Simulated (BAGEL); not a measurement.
# CH6BNO (SMILES NCBO) at HF/6-31G(d) (density fitting with qzvpp-jkfit, spherical functions)

Aim: the vertical singlet–triplet gap of CH6BNO at HF/6-31G* (density fitting with qzvpp-jkfit, spherical functions), from 2 runs. 

The results are computed with BAGEL 1.2.2.

1 further run of the same task is left out (set aside as unsound or not needed).

**1. The molecule**

CH6BNO has 10 atoms, charge 0, and is taken as a singlet. SMILES: `NCBO`. Geometry: relaxed at PBE0-D4/def2-TZVP. This is a higher conformer, about 21 kJ/mol above the lowest found by a separate search.

Bond lengths: N1–C2 1.481 Å, C2–B3 1.567 Å, B3–O4 1.357 Å, N1–H5 1.013 Å, N1–H6 1.014 Å, C2–H7 1.093 Å, C2–H8 1.093 Å, B3–H9 1.208 Å, O4–H10 0.960 Å. Some angles: N1–C2–B3 107.1°, C2–B3–O4 119.4°, N1–C2–H7 108.1°, N1–C2–H8 107.9°, B3–C2–H7 113.1°, B3–C2–H8 113.6°, C2–N1–H5 110.4°, C2–N1–H6 110.6°, C2–B3–H9 120.9°, O4–B3–H9 119.4°.

**2. The energy at HF/6-31G(d) (density fitting with qzvpp-jkfit, spherical functions)**

job.json

```json
{ "bagel": [

{
  "title": "molecule",
  "basis": "6-31gs.json",
  "df_basis": "qzvpp-jkfit",
  "angstrom": "true",
  "geometry": [
    { "atom": "N", "xyz": [      -1.414000,      -0.250000,      -0.623800 ] },
    { "atom": "C", "xyz": [      -0.269700,      -0.840100,       0.108200 ] },
    { "atom": "B", "xyz": [       0.693000,       0.337600,       0.484300 ] },
    { "atom": "O", "xyz": [       1.835400,       0.517600,      -0.226100 ] },
    { "atom": "H", "xyz": [      -1.090500,       0.234300,      -1.453200 ] },
    { "atom": "H", "xyz": [      -1.888600,       0.437000,      -0.048900 ] },
    { "atom": "H", "xyz": [       0.199100,      -1.587200,      -0.538100 ] },
    { "atom": "H", "xyz": [      -0.666000,      -1.375000,       0.975500 ] },
    { "atom": "H", "xyz": [       0.378300,       1.154100,       1.316700 ] },
    { "atom": "H", "xyz": [       2.306200,       1.320700,       0.008300 ] }
  ]
},

{ "title": "hf" },

{ "title": "print", "file": "orbitals.molden", "orbitals": "true" }

]}
```

The basis set 6-31G* is read from a file made from the Basis Set Exchange's data (not shown).

Launch:

```bash
$ BAGEL_NUM_THREADS=1 BAGEL job.json > job.out
```

The log of the run:

```text
* using 1 threads per process

  ===============================================================
  ===============================================================

  *** Geometry ***

  { "atom" : "N", "xyz" : [     -2.672073,     -0.472432,     -1.178811 ] },
  { "atom" : "C", "xyz" : [     -0.509659,     -1.587559,      0.204468 ] },
  { "atom" : "B", "xyz" : [      1.309580,      0.637972,      0.915194 ] },
  { "atom" : "O", "xyz" : [      3.468403,      0.978122,     -0.427267 ] },
  { "atom" : "H", "xyz" : [     -2.060746,      0.442763,     -2.746150 ] },
  { "atom" : "H", "xyz" : [     -3.568937,      0.825810,     -0.092408 ] },
  { "atom" : "H", "xyz" : [      0.376244,     -2.999373,     -1.016862 ] },
  { "atom" : "H", "xyz" : [     -1.258558,     -2.598373,      1.843428 ] },
  { "atom" : "H", "xyz" : [      0.714883,      2.180933,      2.488202 ] },
  { "atom" : "H", "xyz" : [      4.358086,      2.495761,      0.015685 ] },

  Number of auxiliary basis functions:      412

  Since a DF basis is specified, we compute 2- and 3-index integrals:
    o Being stored without compression. Storage requirement is 0.015 GB

  Number of basis functions:       68
  Number of electrons      :       32

    * METHOD: MOLECULE                             0.19

  *** RHF ***

  === Nuclear Repulsion ===
   113.7116523816

      * DIIS with orbital gradients will be used.

  === RHF iteration (6-31gs.json) ===
      0       -195.14493378          0.02627524           0.04
      1       -195.30951307          0.01511350           0.04
      2       -195.37767529          0.00211878           0.03
      3       -195.37942400          0.00054394           0.04
      4       -195.37953403          0.00013377           0.04
      5       -195.37954535          0.00004743           0.03
      6       -195.37954719          0.00001979           0.04
      7       -195.37954765          0.00000618           0.04
      8       -195.37954769          0.00000208           0.03
      9       -195.37954769          0.00000092           0.04
     10       -195.37954769          0.00000034           0.03
     11       -195.37954769          0.00000013           0.04
     12       -195.37954769          0.00000005           0.04
     13       -195.37954769          0.00000002           0.03
     14       -195.37954769          0.00000001           0.04
    * SCF iteration converged.

    * Permanent dipole moment:
           (   -0.481380,    -0.873003,    -0.362180) a.u.

    * METHOD: HF                                   0.70

    * METHOD: PRINT                                0.01

  ===============================================================
```

It took 1.1 s on 1 thread of Intel Xeon 6975P-C (Granite Rapids), shared host.

**3. The triplet**

calc.json

```json
{ "bagel" : [

{
  "title" : "molecule",
  "basis" : "6-31gs.json",
  "df_basis" : "qzvpp-jkfit",
  "angstrom" : true,
  "geometry" : [
    { "atom" : "N", "xyz" : [      -1.414000,      -0.250000,      -0.623800 ] },
    { "atom" : "C", "xyz" : [      -0.269700,      -0.840100,       0.108200 ] },
    { "atom" : "B", "xyz" : [       0.693000,       0.337600,       0.484300 ] },
    { "atom" : "O", "xyz" : [       1.835400,       0.517600,      -0.226100 ] },
    { "atom" : "H", "xyz" : [      -1.090500,       0.234300,      -1.453200 ] },
    { "atom" : "H", "xyz" : [      -1.888600,       0.437000,      -0.048900 ] },
    { "atom" : "H", "xyz" : [       0.199100,      -1.587200,      -0.538100 ] },
    { "atom" : "H", "xyz" : [      -0.666000,      -1.375000,       0.975500 ] },
    { "atom" : "H", "xyz" : [       0.378300,       1.154100,       1.316700 ] },
    { "atom" : "H", "xyz" : [       2.306200,       1.320700,       0.008300 ] }
  ]
},

{
  "title" : "uhf",
  "nopen" : 2
},

{
  "title" : "print",
  "file" : "orbitals.molden",
  "orbitals" : true
}

]}
```

The basis set 6-31G* is read from a file made from the Basis Set Exchange's data (not shown).

Launch:

```bash
$ BAGEL_NUM_THREADS=1 BAGEL calc.json > calc.out
```

The log of the run:

```text
* using 1 threads per process

  ===============================================================
  ===============================================================

  *** Geometry ***

  { "atom" : "N", "xyz" : [     -2.672073,     -0.472432,     -1.178811 ] },
  { "atom" : "C", "xyz" : [     -0.509659,     -1.587559,      0.204468 ] },
  { "atom" : "B", "xyz" : [      1.309580,      0.637972,      0.915194 ] },
  { "atom" : "O", "xyz" : [      3.468403,      0.978122,     -0.427267 ] },
  { "atom" : "H", "xyz" : [     -2.060746,      0.442763,     -2.746150 ] },
  { "atom" : "H", "xyz" : [     -3.568937,      0.825810,     -0.092408 ] },
  { "atom" : "H", "xyz" : [      0.376244,     -2.999373,     -1.016862 ] },
  { "atom" : "H", "xyz" : [     -1.258558,     -2.598373,      1.843428 ] },
  { "atom" : "H", "xyz" : [      0.714883,      2.180933,      2.488202 ] },
  { "atom" : "H", "xyz" : [      4.358086,      2.495761,      0.015685 ] },

  Number of auxiliary basis functions:      412

  Since a DF basis is specified, we compute 2- and 3-index integrals:
    o Being stored without compression. Storage requirement is 0.015 GB

  Number of basis functions:       68
  Number of electrons      :       32

    * METHOD: MOLECULE                             0.16

  *** Open-shell HF ***

  === Nuclear Repulsion ===
   113.7116523816

      * DIIS with orbital gradients will be used.

  === UHF iteration (6-31gs.json) ===
      0       -194.92265147          0.05014078           0.06
      1       -195.09592013          0.02952242           0.05
      2       -195.14632863          0.01797834           0.06
      3       -195.17513183          0.00271794           0.07
      4       -195.17865047          0.00165201           0.06
      5       -195.18107494          0.00145635           0.06
      6       -195.18329433          0.00100367           0.08
      7       -195.18443741          0.00077361           0.07
      8       -195.18522392          0.00045143           0.07
      9       -195.18552467          0.00029726           0.07
     10       -195.18560807          0.00015326           0.08
     11       -195.18562296          0.00012730           0.07
     12       -195.18563730          0.00003428           0.08
     13       -195.18563821          0.00001679           0.07
     14       -195.18563840          0.00000755           0.08
     15       -195.18563846          0.00000407           0.08
     16       -195.18563847          0.00000211           0.07
     17       -195.18563849          0.00000128           0.06
     18       -195.18563849          0.00000072           0.07
     19       -195.18563849          0.00000035           0.07
     20       -195.18563849          0.00000020           0.06
     21       -195.18563849          0.00000011           0.08
     22       -195.18563849          0.00000006           0.06
     23       -195.18563849          0.00000003           0.07
     24       -195.18563849          0.00000002           0.07
     25       -195.18563849          0.00000001           0.07
    * SCF iteration converged.

    * S^2 (UHF) is 2.0236

    * Permanent dipole moment:
           (    1.859225,     0.061479,     0.814674) a.u.

    * METHOD: UHF                                  1.92

    * METHOD: PRINT                                0.01

  ===============================================================
```

Run time: 2.3 s. Hardware: 1 thread of Intel Xeon 6975P-C (Granite Rapids), shared host.

**4. Summary of results**

Level: HF/6-31G* (density fitting with qzvpp-jkfit, spherical functions).

| quantity | value |
| --- | --- |
| singlet: total energy | -195.37955 Eh |
| singlet: dipole moment | 2.70 D |
| singlet: HOMO energy | -9.95 eV |
| singlet: LUMO energy | 4.34 eV |
| singlet: HOMO–LUMO gap | 14.28 eV |
| triplet: total energy | -195.18564 Eh |
| triplet: dipole moment | 5.16 D |
| triplet: ⟨S²⟩ | 2.024 |
| vertical energy of the triplet above the singlet | 5.277 eV |

What this shows: At this shape the triplet lies 5.28 eV (509 kJ/mol) above the singlet.
